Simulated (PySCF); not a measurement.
# C4H9Ga: NMR shifts at several levels of theory, part 2 of 2

PySCF 2.14.0. Atoms count from 0. Earlier steps stand in the parts before.

## 9. Shielding tensors: wB97X-D/pcSseg-1

The job: settings as JSON, then the geometry in Å.

```
{"job": {"kind": "nmr", "xc": "wB97X-D", "basis": "pcSseg-1", "pop": false}, "charge": 0, "multiplicity": 1}
C      1.261050    -1.134870     0.945804
C      0.618153    -0.346241     0.067276
Ga     1.606536     1.206206    -0.614540
C     -0.790470    -0.641263    -0.376362
C     -1.781642     0.437216     0.050065
H      2.280272    -0.920873     1.286114
H      0.792921    -2.037696     1.364656
H      0.997192     2.155663    -1.713506
H      3.051175     1.456700    -0.043486
H     -1.112147    -1.621193     0.019840
H     -0.815666    -0.730564    -1.477163
H     -2.802331     0.200814    -0.287367
H     -1.802275     0.542469     1.145929
H     -1.512192     1.418442    -0.374534
```

Level: GIAO wB97X-D/pcSseg-1 NMR shielding, non-relativistic, gas phase.

The log of the run:

```text
coarse grid: 50384 points
cycle   1  E = -2082.3774353134  dE = -2.179e-01  |g| = 8.937e-01  |ddm| = 3.264e+00
cycle   2  E = -2082.3786694771  dE = -1.234e-03  |g| = 8.940e-01  |ddm| = 8.160e-01
cycle   3  E = -2082.4460032456  dE = -6.733e-02  |g| = 5.944e-02  |ddm| = 4.351e-01
cycle   4  E = -2082.4463916777  dE = -3.884e-04  |g| = 1.422e-02  |ddm| = 5.173e-02
cycle   5  E = -2082.4464475952  dE = -5.592e-05  |g| = 4.198e-03  |ddm| = 1.676e-02
cycle   6  E = -2082.4464535382  dE = -5.943e-06  |g| = 1.246e-03  |ddm| = 7.996e-03
final grid: 106472 points
cycle   7  E = -2082.4463520760  dE = -1.360e-06  |g| = 1.620e-03  |ddm| = 3.149e-03
cycle   8  E = -2082.4463518829  dE =  1.931e-07  |g| = 1.859e-03  |ddm| = 2.564e-03
cycle   9  E = -2082.4463527046  dE = -8.217e-07  |g| = 9.932e-05  |ddm| = 1.371e-03
cycle  10  E = -2082.4463527075  dE = -2.934e-09  |g| = 3.664e-05  |ddm| = 1.286e-04
cycle  11  E = -2082.4463527082  dE = -6.557e-10  |g| = 1.022e-05  |ddm| = 5.713e-05
converged SCF energy = -2082.4463527082

GIAO shielding tensors (ppm)
atom      isotropic    diamagn.    paramagn.     s11        s22        s33       span
  0 C       39.804     254.089    -214.285    -75.665     58.571    136.505    212.171
  1 C        9.987     262.060    -252.073   -102.618    -34.464    167.044    269.662
  2 Ga    1146.500    2638.492   -1491.992   1010.831   1047.615   1381.053    370.222
  3 C      147.669     245.027     -97.358    133.867    139.876    169.266     35.399
  4 C      165.670     247.828     -82.158    154.262    159.513    183.235     28.972
  5 H       25.349      30.685      -5.336     22.310     23.513     30.224      7.914
  6 H       24.937      31.137      -6.199     21.633     24.482     28.697      7.064
  7 H       25.198      28.060      -2.863     20.430     21.550     33.613     13.182
  8 H       25.519      28.355      -2.836     20.592     21.566     34.400     13.808
  9 H       29.294      31.470      -2.176     25.350     28.643     33.889      8.539
 10 H       28.884      30.639      -1.755     25.888     27.338     33.426      7.538
 11 H       30.074      28.615       1.458     26.023     27.005     37.193     11.170
 12 H       30.592      30.304       0.287     26.994     28.814     35.967      8.974
 13 H       30.040      30.544      -0.504     25.755     29.624     34.740      8.985
```

Run time: 30 s. Hardware: 1 thread of Arm Neoverse N1, shared host; peak memory 0.89 GiB.

Key values: δ C1 174.6, C0 144.7, C3 36.9, C4 18.9, H6 6.44, H5 6.03 ppm.

## 10. NMR shieldings: LC-wPBE/pcSseg-1

Same as in step 9 but for these lines:

```diff
@@ -1,2 +1,2 @@
-{"job": {"kind": "nmr", "xc": "wB97X-D", "basis": "pcSseg-1", "pop": false}, "charge": 0, "multiplicity": 1}
+{"job": {"kind": "nmr", "xc": "LC-wPBE", "basis": "pcSseg-1", "pop": false}, "charge": 0, "multiplicity": 1}
 C      1.261050    -1.134870     0.945804
```

With the program's defaults for keys left out, this is: GIAO LC-wPBE/pcSseg-1 NMR shielding, non-relativistic, gas phase.

The log of the run:

```text
coarse grid: 50384 points
cycle   1  E = -2082.0077831846  dE = -1.492e-01  |g| = 9.831e-01  |ddm| = 3.250e+00
cycle   2  E = -2082.0166502394  dE = -8.867e-03  |g| = 9.601e-01  |ddm| = 8.247e-01
cycle   3  E = -2082.0855859779  dE = -6.894e-02  |g| = 6.303e-02  |ddm| = 4.269e-01
cycle   4  E = -2082.0862229846  dE = -6.370e-04  |g| = 1.074e-02  |ddm| = 7.033e-02
cycle   5  E = -2082.0862669559  dE = -4.397e-05  |g| = 4.885e-03  |ddm| = 2.175e-02
cycle   6  E = -2082.0862742106  dE = -7.255e-06  |g| = 6.287e-04  |ddm| = 6.943e-03
final grid: 106472 points
cycle   7  E = -2082.0862959333  dE = -1.899e-07  |g| = 5.388e-04  |ddm| = 1.642e-03
cycle   8  E = -2082.0862959553  dE = -2.205e-08  |g| = 5.524e-04  |ddm| = 6.678e-04
cycle   9  E = -2082.0862960009  dE = -4.558e-08  |g| = 5.726e-05  |ddm| = 3.134e-04
cycle  10  E = -2082.0862960025  dE = -1.618e-09  |g| = 2.988e-05  |ddm| = 9.640e-05
cycle  11  E = -2082.0862960031  dE = -5.421e-10  |g| = 7.909e-06  |ddm| = 7.617e-05
converged SCF energy = -2082.0862960031

GIAO shielding tensors (ppm)
atom      isotropic    diamagn.    paramagn.     s11        s22        s33       span
  0 C       39.702     253.623    -213.921    -83.457     59.704    142.858    226.315
  1 C       14.594     262.744    -248.150   -105.168    -26.006    174.955    280.123
  2 Ga    1151.684    2637.804   -1486.119   1020.412   1061.317   1373.324    352.912
  3 C      153.985     244.028     -90.043    140.732    146.262    174.961     34.230
  4 C      171.268     247.649     -76.382    160.473    165.698    187.632     27.159
  5 H       25.184      30.634      -5.449     21.954     23.373     30.226      8.272
  6 H       24.828      31.039      -6.212     21.300     24.279     28.904      7.604
  7 H       25.356      27.856      -2.501     20.543     21.665     33.860     13.317
  8 H       25.617      28.196      -2.579     20.706     21.557     34.588     13.882
  9 H       29.237      31.423      -2.186     25.065     28.480     34.166      9.101
 10 H       28.928      30.545      -1.617     25.822     27.209     33.754      7.932
 11 H       30.072      28.615       1.457     25.847     26.896     37.472     11.626
 12 H       30.550      30.153       0.398     26.741     28.712     36.198      9.457
 13 H       30.015      30.378      -0.363     25.475     29.583     34.986      9.511
```

It took 41 s on 1 thread of Arm Neoverse N1, shared host; peak memory 0.91 GiB.

This run: δ C1 174.0, C0 148.9, C3 34.6, C4 17.3, H6 6.50, H5 6.14 ppm.

## 11. Shielding tensors: PBE0/6-31G

Same as in step 10 but for these lines:

```diff
@@ -1,2 +1,2 @@
-{"job": {"kind": "nmr", "xc": "LC-wPBE", "basis": "pcSseg-1", "pop": false}, "charge": 0, "multiplicity": 1}
+{"job": {"kind": "nmr", "xc": "PBE0", "basis": "6-31G", "pop": true}, "charge": 0, "multiplicity": 1}
 C      1.261050    -1.134870     0.945804
```

Method: GIAO PBE0/6-31G NMR shielding, non-relativistic, gas phase.

The log of the run:

```text
coarse grid: 50384 points
cycle   1  E = -2081.7834418676  dE = -2.527e-01  |g| = 3.566e-01  |ddm| = 3.273e+00
cycle   2  E = -2081.7717666416  dE =  1.168e-02  |g| = 4.132e-01  |ddm| = 8.818e-01
cycle   3  E = -2081.8207386746  dE = -4.897e-02  |g| = 4.822e-02  |ddm| = 5.327e-01
cycle   4  E = -2081.8211244374  dE = -3.858e-04  |g| = 3.072e-02  |ddm| = 7.433e-02
cycle   5  E = -2081.8213760248  dE = -2.516e-04  |g| = 5.673e-03  |ddm| = 3.238e-02
cycle   6  E = -2081.8213838464  dE = -7.822e-06  |g| = 1.586e-03  |ddm| = 7.299e-03
final grid: 106472 points
cycle   7  E = -2081.8214788648  dE =  2.362e-07  |g| = 1.930e-03  |ddm| = 3.798e-03
cycle   8  E = -2081.8214779878  dE =  8.770e-07  |g| = 2.646e-03  |ddm| = 4.579e-03
cycle   9  E = -2081.8214797611  dE = -1.773e-06  |g| = 3.884e-04  |ddm| = 2.807e-03
cycle  10  E = -2081.8214798010  dE = -3.989e-08  |g| = 1.897e-05  |ddm| = 3.618e-04
cycle  11  E = -2081.8214798012  dE = -1.319e-10  |g| = 6.951e-06  |ddm| = 4.059e-05
converged SCF energy = -2081.8214798012

GIAO shielding tensors (ppm)
atom      isotropic    diamagn.    paramagn.     s11        s22        s33       span
  0 C       64.103     257.629    -193.526    -36.733     77.418    151.624    188.358
  1 C       35.398     248.760    -213.362    -63.878     -6.553    176.626    240.504
  2 Ga    1567.780    2631.405   -1063.625   1484.742   1524.140   1694.458    209.717
  3 C      163.778     243.870     -80.092    150.280    156.410    184.645     34.365
  4 C      180.441     246.426     -65.985    168.619    174.221    198.484     29.865
  5 H       26.290      30.688      -4.398     23.951     24.231     30.687      6.737
  6 H       26.195      31.133      -4.938     23.393     25.611     29.580      6.187
  7 H       25.291      29.016      -3.726     20.111     22.102     33.658     13.547
  8 H       25.700      29.195      -3.496     20.076     22.662     34.361     14.284
  9 H       30.418      31.195      -0.778     26.442     29.702     35.109      8.667
 10 H       29.846      30.288      -0.443     26.637     28.236     34.663      8.026
 11 H       31.235      29.677       1.558     27.009     28.286     38.409     11.400
 12 H       31.637      29.726       1.911     27.693     30.150     37.067      9.374
 13 H       31.123      30.041       1.082     26.670     30.704     35.994      9.325
```

Wall time 13 s (1 thread of Arm Neoverse N1, shared host); peak memory 0.5 GiB.

This run: δ C1 164.1, C0 135.4, C3 35.8, C4 19.1, H7 7.12, H6 6.42 ppm (means over like atoms).

## 12. Run by run: NMR shifts

Shifts (ppm) of some atoms, chosen among heavy atoms and hydrogens apart, means over like atoms, with basis size and wall time:

| run | C1 | C0 | C3 | C4 | H5 | H7 | Ga2 | functions | time |
| --- | --- | --- | --- | --- | --- | --- | --- | --- | --- |
| PBE0/pcSseg-1 | 175.6 | 144.0 | 37.9 | 18.7 | 6.06 | 6.03 | 543 | 154 | 23 s |
| mPW1PW91/pcSseg-1 | 175.2 | 143.9 | 37.8 | 18.8 | 6.05 | 6.00 | 539 | 154 | 23 s |
| WP04/pcSseg-1 | 174.0 | 140.5 | 38.7 | 20.0 | 5.73 | 5.12 | 458 | 154 | 23 s |
| B97-2/pcSseg-1 | 171.3 | 140.1 | 37.8 | 19.0 | 6.00 | 5.92 | 526 | 154 | 23 s |
| BHandHLYP/pcSseg-1 | 177.5 | 144.8 | 36.8 | 19.0 | 5.93 | 5.71 | 507 | 154 | 23 s |
| CAM-B3LYP/pcSseg-1 | 179.8 | 145.7 | 37.5 | 18.5 | 5.95 | 6.05 | 576 | 154 | 31 s |
| wB97X-D/pcSseg-1 | 174.6 | 144.7 | 36.9 | 18.9 | 6.03 | 6.02 | 568 | 154 | 30 s |
| LC-wPBE/pcSseg-1 | 174.0 | 148.9 | 34.6 | 17.3 | 6.14 | 5.84 | 554 | 154 | 41 s |
| PBE0/6-31G | 164.1 | 135.4 | 35.8 | 19.1 | 6.32 | 7.12 | 475 | 81 | 13 s |

## 13. Outcome

This closing draws on all 2 parts.

| quantity | value |
| --- | --- |
| point group | C1 |
| rotational constants (main isotopes) | 4.64, 2.02, 1.51 GHz |
| ¹³C shifts against TMS (PBE0/pcSseg-1) | 175.6, 144.0, 37.9, 18.7 ppm |
| ¹H shifts against TMS (PBE0/pcSseg-1, means over atoms taken as alike) | 6.49, 6.06, 6.03, 2.36, 1.14 ppm |
| ⁷¹Ga shifts against GaH4- (PBE0/pcSseg-1) | 543 ppm |
| range of the shift of Ga2 | 458 to 576 ppm |

Single values in the summary come from the first sound run of each kind (PBE0/pcSseg-1), which need not be the best level. The start of the PBE0/def2-SVP relaxation was shaken at random by about 0.01 Å, so part of the energy gained, and of the first lengths quoted, undoes that. Relaxing lowered the energy by 0.260 eV in 9 steps; the close pair that moved most is C1–Ga2, from 2.019 to 1.963 Å. At PBE0/pcSseg-1: Shielding is most anisotropic at Ga2 (span 336 ppm, paramagnetic term -1471 ppm). Across the 9 runs the shift of Ga2 moves most, between 458 (WP04/pcSseg-1) and 576 ppm (CAM-B3LYP/pcSseg-1). Part of that comes from the computed reference. Spin-orbit coupling is left out, which matters for shieldings and couplings at and beside the heavy atoms.
